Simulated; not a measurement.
**C2HClF4 (1,1,1,2-tetrafluorochloroethane) at BHLYP/6-31G(d) (spherical functions)**

Aim: the vertical singlet–triplet gap of C2HClF4 (1,1,1,2-tetrafluorochloroethane) at BHLYP/6-31G* (spherical functions), from 2 runs. 

The results are computed with an electronic-structure code.

53 further runs of the same task are left out: 53 set aside as unsound or not needed. Runs told in other sessions of the task aren't counted.

### 1 The system as given

C2HClF4: 8 atoms, total charge 0, spin state singlet. As SMILES, `FC(Cl)C(F)(F)F`. The coordinates come from a PBE0-D4/def2-TZVP relaxation.

Bond lengths: F1–C2 1.349 Å, C2–Cl3 1.755 Å, C2–C4 1.533 Å, C4–F5 1.330 Å, C4–F6 1.325 Å, C4–F7 1.333 Å, C2–H8 1.091 Å. Some angles: F1–C2–Cl3 110.5°, F1–C2–C4 108.4°, Cl3–C2–C4 110.8°, C2–C4–F5 110.2°, C2–C4–F6 112.1°, C2–C4–F7 108.9°, F5–C4–F6 109.0°, F5–C4–F7 108.2°, F6–C4–F7 108.4°, F1–C2–H8 109.6°.

### 2 A single-point energy at BHLYP/6-31G(d) (spherical functions)

in.yaml

```yaml
crystal:
  periodic: [false, false, false]
  atoms:
    - {symbol: F, position_ang: [-1.009760, -0.997300, 1.034070]}
    - {symbol: C, position_ang: [-0.026700, -0.752310, 0.143750]}
    - {symbol: Cl, position_ang: [1.532940, -1.198140, 0.813200]}
    - {symbol: C, position_ang: [-0.058240, 0.737850, -0.214790]}
    - {symbol: F, position_ang: [0.860470, 1.007860, -1.137810]}
    - {symbol: F, position_ang: [0.152480, 1.509050, 0.841250]}
    - {symbol: F, position_ang: [-1.256040, 1.034230, -0.720280]}
    - {symbol: H, position_ang: [-0.195140, -1.341240, -0.759390]}
basis:
  gaussian: {orbitals: 6-31G_st_-spherical.json}
hamiltonian: {xc: {name: BHLYP}}
accuracy: high
output: {orbitals: {seedname: orbitals}}
```

The basis set 6-31G* is read from a file made from the Basis Set Exchange's data (not shown).

Launch:

```sh
$ dft run in.yaml --threads 1 --pin off --max-ram 3480MiB --events-out events.jsonl --progress --plain --runs-dir runs
```

The program printed:

```text
Warning: RAYON_NUM_THREADS=1 ignored (pool sized by the plan → 1); use --threads N
Functional definition: BHLYP
  name "BHLYP"
  parameter a = 0.5
  exchange = (1 - a)*b88_x + a*exact_x
  correlation = lyp_c
2392 factors; integrals over basis functions are off by at most 4.2e-9 eV
mean field evaluation 1: about -25470.5657 eV, gradient 4.4e1 eV
mean field evaluation 2: about -25470.1149 eV, gradient 4.9e1 eV
mean field evaluation 4: about -25473.6509 eV, gradient 1.1e0 eV
mean field evaluation 8: about -25474.2407 eV, gradient 2.5e-1 eV
mean field evaluation 16: about -25474.2409 eV, gradient 5.0e-5 eV
mean field -25474.24091453 eV, -936.1610865481 hartree, gradient 4.2e-8 eV, S^2 0.000000; 0 other end points of the search recorded, 0 dependent functions left out
reference -25474.24093443 eV, -936.1610872795 hartree; 33, 33 occupied and 71, 71 virtual orbitals, 2392 factors
Total energy: -25474.24093443 eV, -936.1610872795 hartree
```

It took 9.3 s on 1 thread of Intel Xeon Platinum 8488C (Sapphire Rapids), shared host; peak memory 0.44 GiB.

### 3 The triplet

job.yaml

```yaml
crystal:
  periodic: [false, false, false]
  atoms:
    - {symbol: F, position_ang: [-1.009760, -0.997300, 1.034070]}
    - {symbol: C, position_ang: [-0.026700, -0.752310, 0.143750]}
    - {symbol: Cl, position_ang: [1.532940, -1.198140, 0.813200]}
    - {symbol: C, position_ang: [-0.058240, 0.737850, -0.214790]}
    - {symbol: F, position_ang: [0.860470, 1.007860, -1.137810]}
    - {symbol: F, position_ang: [0.152480, 1.509050, 0.841250]}
    - {symbol: F, position_ang: [-1.256040, 1.034230, -0.720280]}
    - {symbol: H, position_ang: [-0.195140, -1.341240, -0.759390]}
basis:
  gaussian:
    orbitals: 6-31G_st_-spherical.json
magnetization:
  spin_polarized: true
  initial_magnetization: 2
hamiltonian:
  xc: {name: BHLYP}
accuracy: high
output: {orbitals: {seedname: orbitals}}
```

The basis set 6-31G* is read from a file made from the Basis Set Exchange's data (not shown).

Launch:

```sh
$ dft run job.yaml --threads 1 --pin off --max-ram 3480MiB --events-out events.jsonl --progress --plain --runs-dir runs
```

The program printed:

```text
Warning: RAYON_NUM_THREADS=1 ignored (pool sized by the plan → 1); use --threads N
[... 5 set-up lines as earlier in the session ...]
2391 factors; integrals over basis functions are off by at most 4.2e-9 eV
mean field evaluation 1: about -25463.4746 eV, gradient 3.0e1 eV
mean field evaluation 2: about -25463.5767 eV, gradient 3.2e1 eV
mean field evaluation 4: about -25466.8325 eV, gradient 1.5e0 eV
mean field evaluation 8: about -25466.9654 eV, gradient 3.0e-1 eV
mean field evaluation 16: about -25466.9704 eV, gradient 4.4e-2 eV
mean field evaluation 32: about -25466.9718 eV, gradient 3.3e-4 eV
mean field evaluation 64: about -25466.7740 eV, gradient 3.3e0 eV
mean field -25466.97184700 eV, -935.8939532439 hartree, gradient 3.3e-8 eV, S^2 2.005570; 2 other end points of the search recorded, 0 dependent functions left out
reference -25466.97186685 eV, -935.8939539731 hartree; 34, 32 occupied and 70, 72 virtual orbitals, 2391 factors
Total energy: -25466.97186685 eV, -935.8939539731 hartree
```

It took 40 s on 1 thread of Intel Xeon Platinum 8488C (Sapphire Rapids), shared host; peak memory 0.68 GiB.

### 4 Summary of results

Level: BHLYP/6-31G* (spherical functions).

| quantity | value |
| --- | --- |
| singlet: total energy | -936.16109 Eh |
| singlet: HOMO energy | -10.73 eV |
| singlet: LUMO energy | 1.66 eV |
| singlet: HOMO–LUMO gap | 12.39 eV |
| triplet: total energy | -935.89395 Eh |
| triplet: HOMO energy (highest over α and β) | -3.64 eV |
| triplet: ⟨S²⟩ | 2.006 |
| vertical energy of the triplet above the singlet | 7.269 eV |

At this shape the triplet lies 7.27 eV (701 kJ/mol) above the singlet.
